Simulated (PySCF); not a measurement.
# SrS⁻ with other numerical set-ups

Aim: see how much the energy and properties of SrS⁻ depend on the numerical set-up.

Program: PySCF 2.14.0. Level of theory: each script names its method and basis. These are calculated values, not measurements.

9 further runs of the same task are left out: 2 for a known fault of the program, 7 that didn't finish.

### 1 Where the work starts

SrS⁻: 2 atoms, charge -1, spin multiplicity 2.

Bond lengths: Sr1–S2 2.599 Å.

### 2 Base script

input.py reads:

```python
from pyscf import gto, scf, mp

mol = gto.M(
    atom='Sr 0 0 0; S 0 0 2.599',
    basis='cc-pvdz-dk',
    charge=-1,
    spin=1,
    symmetry=True,
    verbose=3,
)
mf = scf.UHF(mol)
mf = mf.sfx2c1e()
mf.kernel()
mp.MP2(mf, frozen=14).kernel()
mf.dip_moment()
print('orbital energies (hartree):', [e[max(0, n-3):n+3].round(4) for e, n in zip(mf.mo_energy, mol.nelec)])
```

Run with:

```sh
OMP_NUM_THREADS=1 python input.py
```

Its log is not repeated here.

Base result: E(SCF) = -3575.933272 Eh, E(MP2) − E(SCF) = -0.19531 Eh, ⟨S²⟩ = 0.753.

The bond length is a typed value, not an optimised one. The dipole of an ion depends on the origin.

### 3 Cartesian functions on

Edit 1 changes Cartesian functions: off → on.

Changes to input.py since step 2:

```diff
@@ -8,2 +8,3 @@
     symmetry=True,
+    cart=True,
     verbose=3,
```

Run with:

```sh
OMP_NUM_THREADS=1 python input.py
```

Output:

```text
WARN: This version does not support symmetry Coov for cartesian GTO basis. Its subgroup C2v is used

converged SCF energy = -3575.93432464029  <S^2> = 0.7524746  2S+1 = 2.0024731
E(UMP2) = -3576.13648434346  E_corr = -0.202159703176777
E(SCS-UMP2) = -3576.12611033076  E_corr = -0.191785690471636
Dipole moment(X, Y, Z, Debye): -0.00000, -0.00000, -9.23871
orbital energies (hartree): [array([-0.0927, -0.0927, -0.0525,  0.132 ,  0.132 ,  0.156 ]), array([-0.112 , -0.0929, -0.0929,  0.1248,  0.1659,  0.1659])]
```

Wall time 2.1 s (1 thread of Arm Neoverse V2, shared host).

Result: E(SCF) = -3575.934325 Eh (-0.0286 eV from the base), E(MP2) − E(SCF) = -0.20216 Eh, ⟨S²⟩ = 0.752.

### 4 Spin-free X2C off

Edit 2 changes spin-free X2C: on → off.

Changes to input.py since step 2:

```diff
@@ -11,3 +11,2 @@
 mf = scf.UHF(mol)
-mf = mf.sfx2c1e()
 mf.kernel()
```

Run with:

```sh
OMP_NUM_THREADS=1 python input.py
```

Output:

```text
converged SCF energy = -3493.74785569815  <S^2> = 0.75172944  2S+1 = 2.0017287
E(UMP2) = -3493.94372734081  E_corr = -0.195871642660553
E(SCS-UMP2) = -3493.93368273856  E_corr = -0.185827040412446

WARN: System has nonzero charge -1; the dipole moment is origin-dependent.
Location of origin: [0. 0. 0.]

Dipole moment(X, Y, Z, Debye):  0.00000,  0.00000, -8.95511
orbital energies (hartree): [array([-0.0938, -0.0938, -0.0505,  0.1307,  0.1307,  0.1554]), array([-0.1139, -0.0946, -0.0946,  0.1274,  0.1651,  0.1651])]
```

Wall time 1.9 s (1 thread of Arm Neoverse V2, shared host).

The spin-free X2C (off) was meant as a poor choice, so the numbers below may not describe SrS⁻ as the base run means it. This run: E(SCF) = -3493.747856 Eh, E(MP2) − E(SCF) = -0.19587 Eh, ⟨S²⟩ = 0.752.

No relativity is included for the heavy element.

### 5 Ano-rcc-vdzp

Edit 3 changes basis set: cc-pvdz-dk → ano-rcc-vdzp.

Changes to input.py since step 2:

```diff
@@ -4,3 +4,3 @@
     atom='Sr 0 0 0; S 0 0 2.599',
-    basis='cc-pvdz-dk',
+    basis='ano-rcc-vdzp',
     charge=-1,
```

Run with:

```sh
OMP_NUM_THREADS=1 python input.py
```

Output:

```text
converged SCF energy = -3575.92744797412  <S^2> = 0.75910123  2S+1 = 2.0090806
E(UMP2) = -3576.2285241557  E_corr = -0.301076181580874
E(SCS-UMP2) = -3576.20927028633  E_corr = -0.281822312208435
Dipole moment(X, Y, Z, Debye): -0.00000,  0.00000, -12.70006
orbital energies (hartree): [array([-0.0761, -0.0761, -0.0592,  0.1678,  0.1678,  0.2187]), array([-0.094 , -0.0814, -0.0814,  0.1371,  0.1989,  0.1989])]
```

Run time: 4 s. Hardware: 1 thread of Arm Neoverse V2, shared host.

This run: E(SCF) = -3575.927448 Eh (+0.1585 eV from the base), E(MP2) − E(SCF) = -0.30108 Eh, ⟨S²⟩ = 0.759.


### 6 All runs together

| run | E(SCF) (hartree) | from base (eV) | gap, α spin (eV) | functions | after the SCF |
| --- | --- | --- | --- | --- | --- |
| base | -3575.933272 | 0 | 5.03 | 54 | MP2 correlation -5.315 eV, core frozen |
| Cartesian functions on | -3575.934325 | -0.0286 | 5.02 | n/a | MP2 correlation -5.501 eV, core frozen |
| spin-free X2C off (poor choice) | -3493.747856 | not comparable | 4.93 | 54 | MP2 correlation -5.330 eV, core frozen |
| ano-rcc-vdzp | -3575.927448 | +0.1585 | 6.18 | 49 | MP2 correlation -8.193 eV, core frozen |

Wall time on 1 thread of Arm Neoverse V2, shared host, start-up included: base 2.1 s; Cartesian functions on 2.1 s; spin-free X2C off (poor choice) 1.9 s; ano-rcc-vdzp 4 s.

The largest comparable shift of the SCF energy, +0.158 eV, comes with the run “ano-rcc-vdzp”. ano-rcc-vdzp (49 functions) gives an energy 0.16 eV higher than cc-pvdz-dk (54). Rows marked «poor choice» come from settings spoiled on purpose.
